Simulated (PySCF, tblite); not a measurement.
# C4H12GeO2Si: geometry, infrared bands and NMR shifts

Wanted: the infrared bands and NMR shifts of C4H12GeO2Si (`CC(=O)O[C@H](C)[GeH2][SiH3]`), by calculation.

Programs: tblite 0.8.0 and PySCF 2.14.0, with density-fitted response routines of our own. Each step states its level of theory. These are calculated values for one molecule in the gas phase, unless marked as measured. Atoms are numbered from 0 throughout.

### 1 The molecule as given

20 atoms, charge 0, multiplicity 1; geometry from: force field or distance geometry start.

Bonds of the start (Å): C0–C1 1.51, C1–O2 1.27, C1–O3 1.38, O3–C4 1.43, C4–C5 1.51, C4–Ge6 1.95, Ge6–Si7 2.31, C0–H8 1.12, C0–H9 1.08, C0–H10 1.10, C4–H11 1.09, C5–H12 1.11, C5–H13 1.12, C5–H14 1.12, Ge6–H15 1.55, Ge6–H16 1.55, Si7–H17 1.45, Si7–H18 1.47, Si7–H19 1.48.

### 2 Optimising the geometry with GFN2-xTB

What the job is given:

```
{"job": {"kind": "relax", "xc": "GFN2-xTB", "basis": "xTB"}, "charge": 0, "multiplicity": 1}
C      3.159600     1.460200    -0.540100
C      1.880500     0.941900     0.069400
O      1.435100     1.451800     1.138400
O      1.201900    -0.116800    -0.508600
C      0.011100    -0.615100     0.095400
C      0.145700    -2.064700     0.486700
Ge    -1.479600    -0.473000    -1.151300
Si    -3.220600     0.682600    -0.176700
H      2.918100     1.798700    -1.583800
H      3.944500     0.720300    -0.576500
H      3.433100     2.320500     0.086200
H     -0.187800    -0.019200     0.981700
H     -0.785400    -2.397900     0.994000
H      0.275900    -2.633200    -0.473400
H      1.055300    -2.223600     1.126800
H     -1.964200    -1.857800    -1.637400
H     -0.974500     0.336400    -2.377200
H     -3.564500     1.833100    -0.987400
H     -4.374700    -0.223300    -0.119700
H     -2.914700     1.089700     1.208400
```

Started as:

```
OMP_NUM_THREADS=1 python probes_run.py task.json out
```

The driver reads the jobs from task.json and runs them one after another.

**Question.** This job is followed by: GFN2-xTB harmonic vibrations, gas phase; GIAO PBE0/pcSseg-1 NMR shielding, non-relativistic, gas phase. What will the session give for the following? strongest single infrared mode (GFN2-xTB); zero-point energy (GFN2-xTB); ¹³C shifts against TMS (PBE0/pcSseg-1); ¹H shifts against TMS (PBE0/pcSseg-1, means over atoms taken as alike); ¹⁷O shifts against H2O (PBE0/pcSseg-1); ⁷³Ge shifts against GeMe4 (PBE0/pcSseg-1); ²⁹Si shifts against TMS (PBE0/pcSseg-1); surface potential, least and greatest.

The runs gave:

| quantity | value |
| --- | --- |
| strongest single infrared mode (GFN2-xTB) | 1763 cm⁻¹, 529 km/mol |
| zero-point energy (GFN2-xTB) | 89.8 kcal/mol |
| ¹³C shifts against TMS (PBE0/pcSseg-1) | 179.9, 70.8, 23.2, 22.8 ppm |
| ¹H shifts against TMS (PBE0/pcSseg-1, means over atoms taken as alike) | 3.90, 3.77, 3.72, 3.68, 2.13, 1.62 ppm |
| ¹⁷O shifts against H2O (PBE0/pcSseg-1) | 429.6, 250.7 ppm |
| ⁷³Ge shifts against GeMe4 (PBE0/pcSseg-1) | -216 ppm |
| ²⁹Si shifts against TMS (PBE0/pcSseg-1) | -106.1 ppm |
| surface potential, least and greatest | -1.26 V and 0.97 V |

Relaxing lowered the energy by 0.946 eV in 207 steps; the close pair that moved most is C4–Ge6, from 1.948 to 2.029 Å. The lowest mode is slightly imaginary (15i cm⁻¹), a soft motion within the noise of the Hessian, so the minimum is not strictly shown. The strongest single mode, at 1763 cm⁻¹, moves mainly H15. GFN2-xTB is a fitted tight-binding method: band positions and strengths are rough. Its intensities can rank the bands wrongly. H11 (hydrogen on an sp3 CH bonded to Ge and O) lies farthest downfield among hydrogen, at 3.90 ppm; its carbon carries O, hence the downfield position. At PBE0/pcSseg-1: The largest span, 663 ppm, is at O2, where the paramagnetic term is -502 ppm. Spin-orbit coupling is left out, which matters for shieldings and couplings at and beside the heavy atoms.

Wall times with 20 atoms in the input: PBE0/pcSseg-1 NMR shielding in PySCF, 2 min, on one thread of Arm Neoverse N1. Each time covers all that its run computed. The hosts were shared, so the times are rough.
